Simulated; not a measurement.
# C2H8O2Si: single point in a Gaussian basis

Aim: a single point in a Gaussian basis, for C2H8O2Si, run from a script. SMILES: C[Si](C)(O)O.

Computed with an electronic-structure code through its Python package. Level of theory: CCSD/def2-SVP.

### Step 1. The structure

Bond lengths: C1–Si2 1.812 Å, Si2–C3 1.854 Å, Si2–O4 1.642 Å, Si2–O5 1.659 Å, C1–H6 1.158 Å, C1–H7 1.115 Å, C1–H8 1.048 Å, C3–H9 1.153 Å, C3–H10 1.070 Å, C3–H11 1.081 Å, O4–H12 1.001 Å, O5–H13 0.977 Å. Angles (14 of 20 angles, heavy atoms first): C1–Si2–C3 107.2°, C1–Si2–O4 113.2°, C1–Si2–O5 111.9°, C3–Si2–O4 109.6°, C3–Si2–O5 111.0°, O4–Si2–O5 104.1°, Si2–C1–H6 111.4°, Si2–C1–H7 112.1°, Si2–C1–H8 114.3°, Si2–C3–H9 108.1°, Si2–C3–H10 111.8°, Si2–C3–H11 111.5°, Si2–O4–H12 115.8°, Si2–O5–H13 113.7°.

No structure file is read: the coordinates are typed or built in the script.

### Step 2. Script

File c2h8o2si_energy.py:

```python
"""Single point of C2H8O2Si in a Gaussian basis."""

from pathlib import Path

import dft as az
import numpy as np

GEOMETRY = """
C    -1.39180    0.44270   -0.67930
Si    0.10770    0.24540    0.31920
C     1.20510   -0.95250   -0.57330
O    -0.19390   -0.30840    1.83560
O     0.88190    1.69200    0.56410
H    -2.12320    1.20010   -0.19690
H    -1.17510    0.89310   -1.67590
H    -1.92670   -0.44530   -0.83540
H     2.15860   -1.10130    0.05680
H     1.52070   -0.57230   -1.52270
H     0.73430   -1.92070   -0.67430
H    -0.71360   -1.16250    1.89320
H     0.93630    1.95490    1.50360
"""

c2h8o2si = az.Crystal.molecule()
for line in GEOMETRY.strip().splitlines():
    symbol, *xyz = line.split()
    c2h8o2si = c2h8o2si.atom(symbol, [float(v) for v in xyz])

calculation = (
    c2h8o2si.calculation()
    .basis(gaussian="def2-SVP")
    .correlation("ccsd")
    .forces()
    .orbitals()
)
done = calculation.run(runs_dir="runs")
rep = done.report

for key in ("converged", "free_energy_ev", "reference_energy_ev", "n_frozen", "n_occupied", "n_virtual"):
    print(f"{key:22s} {rep[key]}")

parts = rep["correlation"]
for name in ("random_phase", "coupled_cluster", "perturbative"):
    if name in parts:
        print(f"{name:16s} {parts[name]['energy']['hartree']:12.7f} Ha")
if "second_order" in parts:
    pair = parts["second_order"]
    print(f"MP2 same spin {pair['same_spin']['hartree']:.7f} Ha, opposite spin {pair['opposite_spin']['hartree']:.7f} Ha")

field = rep["mean_field"]
print("<S^2> =", round(abs(field["state"]["spin_squared"]), 4), " all-electron relativity setting:", field["relativity"])
print("passes:", field["passes"])
if "symmetry" in field:
    print("occupied orbitals by irrep:", field["symmetry"]["occupied"])

symbols = [site.symbol for site in c2h8o2si.cartesian_sites]
print("forces (eV/A)")
for symbol, f in zip(symbols, rep["forces_ev_ang"]):
    print(f"  {symbol:2s} {f[0]:9.4f} {f[1]:9.4f} {f[2]:9.4f}")

charges = rep["charge_distribution"]
dipole = np.array(charges["dipole_moment_e_ang"]) * 4.803205
print("dipole (D): {:.3f} {:.3f} {:.3f}, length {:.3f}".format(*dipole, np.linalg.norm(dipole)))
print("atom  Mulliken   Lowdin")
for symbol, m, l in zip(symbols, charges["mulliken_charges_e"], charges["lowdin_charges_e"]):
    print(f"{symbol:4s} {m:9.3f} {l:8.3f}")

lines = Path(rep["orbitals_path"]).read_text().splitlines()
field_of = lambda key: [line.split("=")[1].strip() for line in lines if line.startswith(key)]
orbitals = [(27.211386 * float(e), s, float(n)) for e, s, n in zip(field_of("Ene="), field_of("Spin="), field_of("Occup="))]
homo = max(e for e, _, n in orbitals if n > 0.5)
lumo = min(e for e, _, n in orbitals if n < 0.5)
for e, spin, n in sorted(orbitals):
    if homo - 6 < e < lumo + 5:
        print(f"{spin:6s} {e:10.3f} eV  occupation {n:.0f}")
```

### Step 3. The input behind the calls

The engine receives this input:

```yaml
crystal:
  periodic: [false, false, false]
  atoms:
    - { symbol: C, position_ang: [-1.3918, 0.4427, -0.6793] }
    - { symbol: Si, position_ang: [0.1077, 0.2454, 0.3192] }
    - { symbol: C, position_ang: [1.2051, -0.9525, -0.5733] }
    - { symbol: O, position_ang: [-0.1939, -0.3084, 1.8356] }
    - { symbol: O, position_ang: [0.8819, 1.692, 0.5641] }
    - { symbol: H, position_ang: [-2.1232, 1.2001, -0.1969] }
    - { symbol: H, position_ang: [-1.1751, 0.8931, -1.6759] }
    - { symbol: H, position_ang: [-1.9267, -0.4453, -0.8354] }
    - { symbol: H, position_ang: [2.1586, -1.1013, 0.0568] }
    - { symbol: H, position_ang: [1.5207, -0.5723, -1.5227] }
    - { symbol: H, position_ang: [0.7343, -1.9207, -0.6743] }
    - { symbol: H, position_ang: [-0.7136, -1.1625, 1.8932] }
    - { symbol: H, position_ang: [0.9363, 1.9549, 1.5036] }
basis:
  gaussian:
    orbitals: def2-SVP
correlation:
  method: ccsd
output:
  orbitals: {}
  forces: true
```

### Step 4. Launch

Command:

```bash
$ python c2h8o2si_energy.py
```

Standard output:

```text
converged              True
free_energy_ev         -14141.852347265709
reference_energy_ev    -14119.756688029589
n_frozen               9
n_occupied             [16, 16]
n_virtual              [89, 89]
coupled_cluster    -0.8120005 Ha
MP2 same spin -0.1857911 Ha, opposite spin -0.5769314 Ha
<S^2> = 0.0  all-electron relativity setting: none
passes: {'evaluations': 18, 'products': 28}
occupied orbitals by irrep: [{'A': 25}, {'A': 25}]
forces (eV/A)
  C    -1.2444    3.6094   -0.0446
  Si    0.9893   -0.0472   -0.3854
  C     1.7266    0.0941    2.0116
  O    -1.4055   -2.0500    1.2078
  O     0.1280    0.4613    0.7295
  H     0.9497   -1.0788   -0.5133
  H     0.0930   -0.3001    0.3156
  H    -1.0000   -1.8512   -0.3141
  H    -1.1545    0.1098   -0.8134
  H     0.2422    0.2382   -1.1192
  H    -0.3106   -0.6385   -0.2542
  H     1.0233    1.6710   -0.0288
  H    -0.0370   -0.2179   -0.7914
dipole (D): -1.240 -1.444 0.382, length 1.941
atom  Mulliken   Lowdin
C       -0.350   -0.125
Si       0.955    0.122
C       -0.350   -0.125
O       -0.498    0.001
O       -0.480    0.014
H        0.058    0.033
H        0.061    0.024
H        0.036   -0.011
H        0.057    0.030
H        0.051    0.002
H        0.037    0.001
H        0.214    0.029
H        0.209    0.005
Alpha     -16.305 eV  occupation 2
Alpha     -15.605 eV  occupation 2
Alpha     -15.207 eV  occupation 2
Alpha     -15.138 eV  occupation 2
Alpha     -14.856 eV  occupation 2
Alpha     -14.571 eV  occupation 2
Alpha     -13.733 eV  occupation 2
Alpha     -13.518 eV  occupation 2
Alpha     -13.459 eV  occupation 2
Alpha     -11.323 eV  occupation 2
Alpha       4.063 eV  occupation 0
Alpha       5.444 eV  occupation 0
Alpha       5.691 eV  occupation 0
Alpha       6.044 eV  occupation 0
Alpha       6.490 eV  occupation 0
Alpha       6.575 eV  occupation 0
Alpha       7.484 eV  occupation 0
Alpha       7.771 eV  occupation 0
Alpha       7.897 eV  occupation 0
Alpha       8.565 eV  occupation 0
```

Run time: 25 s. Hardware: 1 thread of Intel Xeon 6975P-C (Granite Rapids), shared host; peak memory 0.84 GiB.

Lines on the test bed's own set-up are left out of the output.

### Step 5. The run's own record

From the engine's report, whether the script printed it or not:

| item | value |
| --- | --- |
| SCF cycles in all | 19 |
| orbitals (without the frozen core) | 105 |
| total energy (eV) | -14141.85235 |

### Step 6. Orbitals and fields

The fields below are evaluated on a grid from the run's orbitals.


| orbital | energy (eV) | lies on |
| --- | --- | --- |
| HOMO | -11.32 | C3 27 %; C1 19 %; Si2 13 % |
| LUMO | 4.06 | H12 29 %; H8, H11 about 12 % each; H7, H10, H13 about 7 % each |

ELF in a plane through or near 5 of the atoms.

Ten even steps from '0' (0.00) to '9' (1.00):
```
0000000000000000000000000000
0000000000000000000000000000
0000000000000000000000000000
0000000000000000000000000000
0000000000000110000000000000
0000000000000110000000000000
0000000000000110000000000000
0000012100001221000012100000
0000499972111340122799951000
0003899997881752887999994000
0003899995696217965999984000
0000267763357436514677631000
0000001356652002466421000000
0000000135430000344210000000
0000000001100000000000000000
0000000000000000000000000000
0000000000000000000000000000
0000000000000000000000000000
0000000000000000000000000000
0000000000000000000000000000
```
The map spans 10.1 Å across and 10.1 Å up, centred on the molecule. Atoms in the plane (x, y in Å): C1 (1.5, -0.7), Si2 (0.0, 0.4), C3 (-1.5, -0.7), H6 (2.4, 0.0), H9 (-2.4, 0.0).

On the surface of density 0.002 e/bohr³ the electrostatic potential runs from -1.76 V near O5 to 2.53 V near H12.

### Step 7. Summary of results

| quantity | value |
| --- | --- |
| total energy | -14141.8523 eV |
| largest force | 3.818 eV/Å |
| dipole moment | 1.94 D |
| HOMO-LUMO gap of the mean field (CCSD/def2-SVP) | 15.39 eV |

In words: Forces reach 3.82 eV/Å, so the atoms aren't at rest. Reading the output:
- The geometry is a force-field or estimated start, not a minimum of this method, and the basis set is short of its limit.
- The Löwdin charges here are taken after orthogonalising the functions within each atom; they differ from plain Löwdin charges, and their signs can be unphysical.
- Alpha marks a spatial orbital of a restricted run, filled by both spins.
- Levels such as HOMO and LUMO are orbital energies: in Hartree-Fock the gap is too wide and the LUMO hangs on the basis.
